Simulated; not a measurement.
# W9C32S18 sheet: levels of theory

The task, for W9C32S18 sheet: compare levels of theory; the runs are relaxing the atoms and single point.

Method: DFT PBE+D3(BJ), scalar-relativistic, plane waves, PAW, and further levels as typed in the inputs.

### 1 The system as given

The structure is trigonal, space group P3m1 (No. 156). The conventional cell has a = 9.465 Å, b = 9.465 Å, c = 20.540 Å, α = 90.00°, β = 90.00°, γ = 120.00°. S (site symmetry m) is surrounded by 3 W at 2.40 Å. W (site symmetry m) is surrounded by 6 S at 2.40 Å. Only part of the 19 independent sites is listed.

Coordinates:

```cif
data_structure
_symmetry_space_group_name_H-M 'P3m1'
_symmetry_Int_Tables_number 156
_cell_length_a 9.4650
_cell_length_b 9.4650
_cell_length_c 20.5400
_cell_angle_alpha 90.000
_cell_angle_beta 90.000
_cell_angle_gamma 120.000
_cell_volume 1593.57
loop_
_atom_site_label
_atom_site_type_symbol
_atom_site_symmetry_multiplicity
_atom_site_Wyckoff_symbol
_atom_site_fract_x
_atom_site_fract_y
_atom_site_fract_z
_atom_site_occupancy
S1 S 3 d 0.22222 0.11111 0.34080 1
S2 S 3 d 0.22222 0.44444 0.34080 1
S3 S 3 d 0.55556 0.11111 0.34080 1
W1 W 3 d 0.11111 0.22222 0.41723 1
W2 W 3 d 0.11111 0.55556 0.41723 1
W3 W 3 d 0.44444 0.22222 0.41723 1
S4 S 3 d 0.22222 0.11111 0.49367 1
S5 S 3 d 0.22222 0.44444 0.49367 1
S6 S 3 d 0.55556 0.11111 0.49367 1
C1 C 3 d 0.08333 0.16667 0.65920 1
C2 C 3 d 0.16667 0.08333 0.65920 1
C3 C 6 e 0.08333 0.41667 0.65920 1
C4 C 3 d 0.16667 0.33333 0.65920 1
C5 C 3 d 0.16667 0.58333 0.65920 1
C6 C 3 d 0.33333 0.16667 0.65920 1
C7 C 6 e 0.41667 0.08333 0.65920 1
C8 C 1 b 0.33333 0.66667 0.65920 1
C9 C 3 d 0.58333 0.16667 0.65920 1
C10 C 1 c 0.66667 0.33333 0.65920 1
```

### 2 Relaxing the atoms: W9C32S18 sheet, no spin

Input file input.yaml:

```yaml
crystal:
  lattice:
    - [9.465, 0.0, 0.0]
    - [-4.7325, 8.1969304468, 0.0]
    - [0.0, 0.0, 20.54]
  atoms:
    - { symbol: S, position: [0.2222222222, 0.1111111111, 0.3407984421] }
    - { symbol: S, position: [0.2222222222, 0.4444444444, 0.3407984421] }
    - { symbol: S, position: [0.2222222222, 0.7777777778, 0.3407984421] }
    - { symbol: S, position: [0.5555555556, 0.1111111111, 0.3407984421] }
    - { symbol: S, position: [0.5555555556, 0.4444444444, 0.3407984421] }
    - { symbol: S, position: [0.5555555556, 0.7777777778, 0.3407984421] }
    - { symbol: S, position: [0.8888888889, 0.1111111111, 0.3407984421] }
    - { symbol: S, position: [0.8888888889, 0.4444444444, 0.3407984421] }
    - { symbol: S, position: [0.8888888889, 0.7777777778, 0.3407984421] }
    - { symbol: W, position: [0.1111111111, 0.2222222222, 0.4172346641] }
    - { symbol: W, position: [0.1111111111, 0.5555555556, 0.4172346641] }
    - { symbol: W, position: [0.1111111111, 0.8888888889, 0.4172346641] }
    - { symbol: W, position: [0.4444444444, 0.2222222222, 0.4172346641] }
    - { symbol: W, position: [0.4444444444, 0.5555555556, 0.4172346641] }
    - { symbol: W, position: [0.4444444444, 0.8888888889, 0.4172346641] }
    - { symbol: W, position: [0.7777777778, 0.2222222222, 0.4172346641] }
    - { symbol: W, position: [0.7777777778, 0.5555555556, 0.4172346641] }
    - { symbol: W, position: [0.7777777778, 0.8888888889, 0.4172346641] }
    - { symbol: S, position: [0.2222222222, 0.1111111111, 0.4936708861] }
    - { symbol: S, position: [0.2222222222, 0.4444444444, 0.4936708861] }
    - { symbol: S, position: [0.2222222222, 0.7777777778, 0.4936708861] }
    - { symbol: S, position: [0.5555555556, 0.1111111111, 0.4936708861] }
    - { symbol: S, position: [0.5555555556, 0.4444444444, 0.4936708861] }
    - { symbol: S, position: [0.5555555556, 0.7777777778, 0.4936708861] }
    - { symbol: S, position: [0.8888888889, 0.1111111111, 0.4936708861] }
    - { symbol: S, position: [0.8888888889, 0.4444444444, 0.4936708861] }
    - { symbol: S, position: [0.8888888889, 0.7777777778, 0.4936708861] }
    - { symbol: C, position: [0.0833333333, 0.1666666667, 0.6592015579] }
    - { symbol: C, position: [0.1666666667, 0.0833333333, 0.6592015579] }
    - { symbol: C, position: [0.0833333333, 0.4166666667, 0.6592015579] }
    - { symbol: C, position: [0.1666666667, 0.3333333333, 0.6592015579] }
    - { symbol: C, position: [0.0833333333, 0.6666666667, 0.6592015579] }
    - { symbol: C, position: [0.1666666667, 0.5833333333, 0.6592015579] }
    - { symbol: C, position: [0.0833333333, 0.9166666667, 0.6592015579] }
    - { symbol: C, position: [0.1666666667, 0.8333333333, 0.6592015579] }
    - { symbol: C, position: [0.3333333333, 0.1666666667, 0.6592015579] }
    - { symbol: C, position: [0.4166666667, 0.0833333333, 0.6592015579] }
    - { symbol: C, position: [0.3333333333, 0.4166666667, 0.6592015579] }
    - { symbol: C, position: [0.4166666667, 0.3333333333, 0.6592015579] }
    - { symbol: C, position: [0.3333333333, 0.6666666667, 0.6592015579] }
    - { symbol: C, position: [0.4166666667, 0.5833333333, 0.6592015579] }
    - { symbol: C, position: [0.3333333333, 0.9166666667, 0.6592015579] }
    - { symbol: C, position: [0.4166666667, 0.8333333333, 0.6592015579] }
    - { symbol: C, position: [0.5833333333, 0.1666666667, 0.6592015579] }
    - { symbol: C, position: [0.6666666667, 0.0833333333, 0.6592015579] }
    - { symbol: C, position: [0.5833333333, 0.4166666667, 0.6592015579] }
    - { symbol: C, position: [0.6666666667, 0.3333333333, 0.6592015579] }
    - { symbol: C, position: [0.5833333333, 0.6666666667, 0.6592015579] }
    - { symbol: C, position: [0.6666666667, 0.5833333333, 0.6592015579] }
    - { symbol: C, position: [0.5833333333, 0.9166666667, 0.6592015579] }
    - { symbol: C, position: [0.6666666667, 0.8333333333, 0.6592015579] }
    - { symbol: C, position: [0.8333333333, 0.1666666667, 0.6592015579] }
    - { symbol: C, position: [0.9166666667, 0.0833333333, 0.6592015579] }
    - { symbol: C, position: [0.8333333333, 0.4166666667, 0.6592015579] }
    - { symbol: C, position: [0.9166666667, 0.3333333333, 0.6592015579] }
    - { symbol: C, position: [0.8333333333, 0.6666666667, 0.6592015579] }
    - { symbol: C, position: [0.9166666667, 0.5833333333, 0.6592015579] }
    - { symbol: C, position: [0.8333333333, 0.9166666667, 0.6592015579] }
    - { symbol: C, position: [0.9166666667, 0.8333333333, 0.6592015579] }
scf:
  occupations: { method: gaussian, width: 0.05 }
output:
  forces: true
  stress: false
  write_density: true
  write_potential: true
  elf: true
  volumetric_format: npy
kpoints:
  mp_grid: { grid: [2, 2, 1] }
efield:
  axis: 3
  dipole_correction: true
hamiltonian:
  xc: pbe
  dispersion: d3bj
relax:
  f_tol: 0.03
  max_steps: 120
```

Started as:

```sh
> dft run input.yaml --threads 8 --pin off --max-ram 23552MiB --backend cpu --events-out ev --progress --plain --runs-dir out
```

The program printed:

```text
Warning: RAYON_NUM_THREADS=8 ignored (pool sized by the plan → 8); use --threads N
Engine: dft, aarch64-unknown-linux-gnu
Pseudopotentials: kind: paw
Pseudopotential: S, paw, valence charge 6, recommended cutoff 420 eV (normal), S.paw
Pseudopotential: W, paw, valence charge 14, recommended cutoff 420 eV (normal), W.paw
Pseudopotential: C, paw, valence charge 4, recommended cutoff 420 eV (normal), C.paw
Functional definition: PBE
  parameter kappa = 0.804
  parameter beta = 0.06672455060314922
  exchange = pbe_x(kappa = kappa, mu = beta*pi^2/3)
  correlation = pbe_c(beta = beta)
Crystal: 59 atoms, lattice volume = 1593.574 Å³
Basis set: ecut = 420 eV, 31089 PW (Γ), exchange–correlation on 128×128×288 points (8 copies of the dense FFT grid, shifted against one another)
Bands: 240, of which v1, the nominal top of the filled ones, is band 181 counted from 1 (180 counted from 0)
Symmetry: 6 space group operations
Space group: P3m1 (ITA 156), of the structure as read, at distance tolerance 1.2e-4 Å
k-points: 2 of 4
Non-local potential: S, projectors of the file, l = 0: 2, l = 1: 2, l = 2: 2
Non-local potential: W, projectors of the file, l = 0: 3, l = 1: 2, l = 2: 2, l = 3: 1
Non-local potential: C, projectors of the file, l = 0: 2, l = 1: 2, l = 2: 1
PAW form: soft (Blöchl's): semilocal exchange-correlation on the pseudo side does not see the compensation charge
PAW one-centre angular grid: S, 110 points (default); XC on 64 Gauss nodes
PAW one-centre angular grid: W, 590 points (default); XC on 64 Gauss nodes
PAW one-centre angular grid: C, 110 points (default); XC on 64 Gauss nodes
Initial density: superposition of atomic densities (neutral atoms: chi_scale 0, normalization atom), corrected by the library's trained network
Initial wavefunctions: pseudopotential atomic-orbital guess
Functional: x = pbe(κ = 0.804, μ = 0.2195149727645171), c = pbe(β = 0.06672455060314922)
SCF iter   1: F=—  HF=-117761.772191 eV  |F-HF|=—  |Δ(HF+E_count)|=         —  Δρ=3.54e-3  dr2=3.39e-1  ethr=1.77e-3  p=0.470 e·Å  D=5.33e-2 V/Å  ΔV_dip=-1.10 eV  dr2_dipole=8.24e-2  V_vac-E_F(+/−)=3.85/4.96 eV  ⟨swp⟩=7.0  Hψ=2220  notcnv=0  defer=13
efield: sawtooth ramp at fractional position 0.9500 (placed from the atoms, in the widest stretch of the axis that holds none; the zero of the levels goes with the place), width 0.1000; the density the first Hamiltonian is built on has a dipole p = 0.470 e·Å; the dipole correction subtracts the counter field D = 5.33e-2 V/Å, which shifts the + side's vacuum level by -1.10 eV against the − side's; the planar-averaged density in the ramp window peaks in size at 2.2e-4 e/Å³
preconditioner: auto → Resta (q_TF=auto, 2.131 Å⁻¹)  ε∞=3.1  [insulator: Δε(μ)=1.733 eV  Ē_g=10.806 eV  σ=0.050 eV  W_gap=1.00  n_scr=270 (ndim 8)  ℏωp=15.8 eV  f_vac=0.517  D(μ)=0.00/eV (n_scr^D=0)  ε∞_Penn≈3.1  vacuum switching on, ρ_ref=8.5e-3 e/Å³]
SCF iter   2: F=—  HF=-117761.761413 eV  |F-HF|=—  |Δ(HF+E_count)|=   1.08e-2  Δρ=2.02e-3  dr2=1.22e-1  ethr=9.35e-5  p=0.234 e·Å  D=2.66e-2 V/Å  ΔV_dip=-0.55 eV  dr2_dipole=5.01e-4  V_vac-E_F(+/−)=4.06/4.61 eV  ⟨swp⟩=2.0  Hψ=799  notcnv=0  defer=104
SCF iter   3: F=—  HF=-117761.765151 eV  |F-HF|=—  |Δ(HF+E_count)|=   3.74e-3  Δρ=1.11e-3  dr2=2.64e-2  ethr=3.36e-5  p=0.230 e·Å  D=2.61e-2 V/Å  ΔV_dip=-0.54 eV  dr2_dipole=1.20e-2  V_vac-E_F(+/−)=4.14/4.68 eV  ⟨swp⟩=2.0  Hψ=565  notcnv=0  defer=104
SCF iter   4: F=—  HF=-117761.770840 eV  |F-HF|=—  |Δ(HF+E_count)|=   5.69e-3  Δρ=5.52e-4  dr2=1.07e-2  ethr=7.29e-6  p=0.145 e·Å  D=1.64e-2 V/Å  ΔV_dip=-0.34 eV  dr2_dipole=3.54e-5  V_vac-E_F(+/−)=4.22/4.56 eV  ⟨swp⟩=2.0  Hψ=607  notcnv=0  defer=104
SCF iter   5: F=—  HF=-117761.774623 eV  |F-HF|=—  |Δ(HF+E_count)|=   3.78e-3  Δρ=1.97e-4  dr2=8.12e-4  ethr=2.95e-6  p=0.125 e·Å  D=1.42e-2 V/Å  ΔV_dip=-0.29 eV  dr2_dipole=2.31e-4  V_vac-E_F(+/−)=4.25/4.54 eV  ⟨swp⟩=2.0  Hψ=713  notcnv=0  defer=104
[... 112 lines left out ...]
    - { symbol: S, position: [0.8887356391735907, 0.11126436082640921, 0.34127341333151784] }
    - { symbol: S, position: [0.8882431027661114, 0.4441215513830555, 0.3412845873740934] }
    - { symbol: S, position: [0.8887356391735908, 0.7774712783471813, 0.34127341333151784] }
    - { symbol: W, position: [0.11100000253263512, 0.22200000506527018, 0.417950447849191] }
    - { symbol: W, position: [0.11097111006163202, 0.5554855550308159, 0.41764084400267143] }
    - { symbol: W, position: [0.11100000253263498, 0.8889999974673647, 0.417950447849191] }
    - { symbol: W, position: [0.444424098187947, 0.22221204909397343, 0.41827804624948806] }
    - { symbol: W, position: [0.4445144449691838, 0.5554855550308159, 0.41764084400267143] }
    - { symbol: W, position: [0.44451444496918385, 0.8890288899383677, 0.41764084400267143] }
    - { symbol: W, position: [0.7777879509060264, 0.22221204909397343, 0.41827804624948806] }
    - { symbol: W, position: [0.7777879509060264, 0.5555759018120529, 0.41827804624948806] }
    - { symbol: W, position: [0.7779999949347297, 0.8889999974673647, 0.417950447849191] }
    - { symbol: S, position: [0.22198795147649905, 0.1109939757382495, 0.4950377997038611] }
    - { symbol: S, position: [0.22226567028945046, 0.4445313405789009, 0.4939898675180147] }
    - { symbol: S, position: [0.22226567028945046, 0.7777343297105495, 0.4939898675180147] }
    - { symbol: S, position: [0.5552925169784584, 0.11058503395691648, 0.49495837480295457] }
    - { symbol: S, position: [0.5552925169784584, 0.44470748302154167, 0.49495837480295457] }
    - { symbol: S, position: [0.555468659421099, 0.7777343297105495, 0.4939898675180147] }
    - { symbol: S, position: [0.8890060242617505, 0.1109939757382495, 0.4950377997038611] }
    - { symbol: S, position: [0.8894149660430836, 0.44470748302154167, 0.49495837480295457] }
    - { symbol: S, position: [0.8890060242617505, 0.7780120485235007, 0.4950377997038611] }
    - { symbol: C, position: [0.08390561868924519, 0.16781123737849035, 0.6668075266428329] }
    - { symbol: C, position: [0.16678826402205743, 0.08339413201102872, 0.6686374635948211] }
    - { symbol: C, position: [0.08219363459508752, 0.41592292127387903, 0.649510864813301] }
    - { symbol: C, position: [0.1661936961520632, 0.3323873923041264, 0.6533756368688566] }
    - { symbol: C, position: [0.0821936345950876, 0.6662707133212084, 0.649510864813301] }
    - { symbol: C, position: [0.16491836552141662, 0.5824591827607082, 0.639487743938436] }
    - { symbol: C, position: [0.08390561868924507, 0.9160943813107546, 0.6668075266428329] }
    - { symbol: C, position: [0.1661936961520631, 0.8338063038479365, 0.6533756368688566] }
    - { symbol: C, position: [0.3333655941886825, 0.16668279709434125, 0.6672287018489013] }
    - { symbol: C, position: [0.4164258295677931, 0.08239876982294, 0.6632145753730051] }
    - { symbol: C, position: [0.3337292866787915, 0.41592292127387903, 0.649510864813301] }
    - { symbol: C, position: [0.4164258295677931, 0.3340270597448531, 0.6632145753730051] }
    - { symbol: C, position: [0.33333333333333326, 0.6666666666666665, 0.633315995147279] }
    - { symbol: C, position: [0.41754081723929165, 0.5824591827607082, 0.639487743938436] }
    - { symbol: C, position: [0.3337292866787914, 0.9178063654049122, 0.649510864813301] }
    - { symbol: C, position: [0.4175408172392916, 0.8350816344785832, 0.639487743938436] }
    - { symbol: C, position: [0.5830155499364904, 0.16603109987298084, 0.6684947433668681] }
    - { symbol: C, position: [0.6659729402551469, 0.08239876982294, 0.6632145753730051] }
    - { symbol: C, position: [0.5830155499364904, 0.41698445006350954, 0.6684947433668681] }
    - { symbol: C, position: [0.6666666666666666, 0.3333333333333333, 0.6741641312839523] }
    - { symbol: C, position: [0.5840770787261209, 0.6662707133212084, 0.649510864813301] }
    - { symbol: C, position: [0.6659729402551469, 0.5835741704322067, 0.6632145753730051] }
    - { symbol: C, position: [0.5840770787261208, 0.9178063654049122, 0.649510864813301] }
    - { symbol: C, position: [0.6676126076958735, 0.8338063038479365, 0.6533756368688566] }
    - { symbol: C, position: [0.8333172029056587, 0.16668279709434125, 0.6672287018489013] }
    - { symbol: C, position: [0.9166058679889711, 0.08339413201102872, 0.6686374635948211] }
    - { symbol: C, position: [0.8339689001270191, 0.41698445006350954, 0.6684947433668681] }
    - { symbol: C, position: [0.9176012301770601, 0.3340270597448531, 0.6632145753730051] }
    - { symbol: C, position: [0.8333172029056588, 0.6666344058113173, 0.6672287018489013] }
    - { symbol: C, position: [0.9176012301770597, 0.5835741704322067, 0.6632145753730051] }
    - { symbol: C, position: [0.8321887626215096, 0.9160943813107546, 0.6668075266428329] }
    - { symbol: C, position: [0.9166058679889711, 0.8332117359779425, 0.6686374635948211] }
```

Run time: 2.6 min. Hardware: 8 threads of Arm Neoverse N1, shared host; peak memory 4 GiB.

Step by step:

| step | energy from step 1 (eV/cell) | largest force component (eV/Å) |
| --- | --- | --- |
| 1 | 0.0000 | 0.1537 |
| 2 | 0.0007 | 0.1237 |
| 3 | -0.0151 | 0.0508 |
| 4 | -0.0409 | 0.1207 |
| 5 | -0.1275 | 0.1087 |
| 6 | -0.2255 | 0.2468 |
| 7 | -0.2523 | 0.0319 |
| 8 | -0.2523 | 0.0319 |
| 9 | -0.2528 | 0.0029 |

Step 1 is the start. Step 2 was tried and not accepted.

Density in a lattice plane of the grid's cell (edges 9.46 and 9.46 Å, at 0.667 of the third edge), which holds C.

Ten even steps from ' ' (0.14 e/Å³) to '@' (2.21 e/Å³):
```
..==%%%%==....--****::  ..--****--....==%%%%--..
##@@%%@@**==++****++--::==******++==##@@%%@@**++
##++**%%####++==--========--==**##%%##++**@@%%@@
....--****--..  ..----::  ..--**##==....==%%%%==
    --**--      ..::..      --**--    ..++@@++..
..--**++::    ..::::..    --****--....==%%%%==..
**##**++--::::::::::::::==****##**++##@@%%@@**++
**==--====--::....--======--++%%%%@@##++**@@%%@@
..  ..====..    ..--==::....--%%%%==....--%%%%==
    ::==::      ::==::    ..++@@++..  ..++@@++..
..--++++::....--++++--....==%%%%--....==%%%%==..
**##****++==++****##**++##@@%%@@**++##@@%%@@**++
**====**####++==++%%%%@@##++**@@%%@@##++**@@%%@@
....--####--....--%%%%==....--%%%%==....--%%%%==
  ..++@@++..  ..++@@++..  ..++@@++..  ..++@@++..
..==%%%%==....==%%%%==....==%%%%--....==%%%%==..
##@@%%@@**++##@@%%@@**++##@@%%@@**++##@@%%@@**++
##++**@@%%@@##++**@@%%@@##++**@@%%@@##++**@@%%@@
....==%%%%==....--%%%%==....==%%%%==....==%%%%==
  ..++@@++..  ..==%%==..  ..==%%==..  ..++@@++..
```
Columns run along the first of these edges and rows up along the second, over one cell in 24 and 20 even steps from the bottom left corner. Atoms in the plane (fractional): C at (0.08, 0.17), C at (0.17, 0.08), C at (0.08, 0.92), C at (0.33, 0.17), C at (0.42, 0.08), C at (0.42, 0.33), C at (0.58, 0.17), C at (0.67, 0.08), C at (0.58, 0.42), C at (0.67, 0.33), C at (0.67, 0.58), C at (0.83, 0.17), C at (0.92, 0.08), C at (0.83, 0.42), C at (0.92, 0.33), C at (0.83, 0.67), C at (0.92, 0.58), C at (0.83, 0.92), C at (0.92, 0.83).

ELF in the same plane.

Values, 12 rows by 12 columns:
```
0.80 0.00 0.80 0.72 0.27 0.67 0.67 0.27 0.71 0.80 0.00 0.80
0.81 0.80 0.16 0.78 0.73 0.52 0.73 0.78 0.16 0.80 0.81 0.01
0.03 0.72 0.78 0.03 0.59 0.59 0.03 0.79 0.72 0.03 0.80 0.80
0.78 0.27 0.73 0.59 0.59 0.59 0.73 0.27 0.77 0.81 0.00 0.81
0.80 0.67 0.52 0.59 0.59 0.52 0.67 0.80 0.01 0.80 0.80 0.01
0.03 0.67 0.73 0.03 0.73 0.67 0.03 0.81 0.80 0.03 0.80 0.81
0.80 0.27 0.78 0.79 0.27 0.80 0.81 0.01 0.79 0.80 0.01 0.81
0.77 0.71 0.16 0.72 0.77 0.01 0.80 0.79 0.04 0.80 0.80 0.01
0.03 0.80 0.80 0.03 0.81 0.80 0.03 0.80 0.80 0.03 0.80 0.81
0.81 0.00 0.81 0.80 0.00 0.80 0.80 0.01 0.80 0.80 0.00 0.80
0.80 0.80 0.01 0.80 0.81 0.01 0.81 0.81 0.01 0.81 0.80 0.01
0.03 0.80 0.81 0.03 0.78 0.80 0.03 0.80 0.77 0.03 0.81 0.80
```
Columns run along the first of these edges and rows up along the second, over one cell in 12 and 12 even steps from the bottom left corner. Atoms in the plane (fractional): C at (0.08, 0.17), C at (0.17, 0.08), C at (0.08, 0.92), C at (0.33, 0.17), C at (0.42, 0.08), C at (0.42, 0.33), C at (0.58, 0.17), C at (0.67, 0.08), C at (0.58, 0.42), C at (0.67, 0.33), C at (0.67, 0.58), C at (0.83, 0.17), C at (0.92, 0.08), C at (0.83, 0.42), C at (0.92, 0.33), C at (0.83, 0.67), C at (0.92, 0.58), C at (0.83, 0.92), C at (0.92, 0.83).

Both are smooth fields of the valence electrons: close to the nuclei they are not physical.

Maxima of ELF outside the ion cores: 0.95 beside S, off the lines to its neighbours, 0.8 Å from S; 0.94 on the C–C line, 0.7 Å from C; 0.87 on the S–W line, 0.8 Å from S.

(Continued in part 2 of 2.)
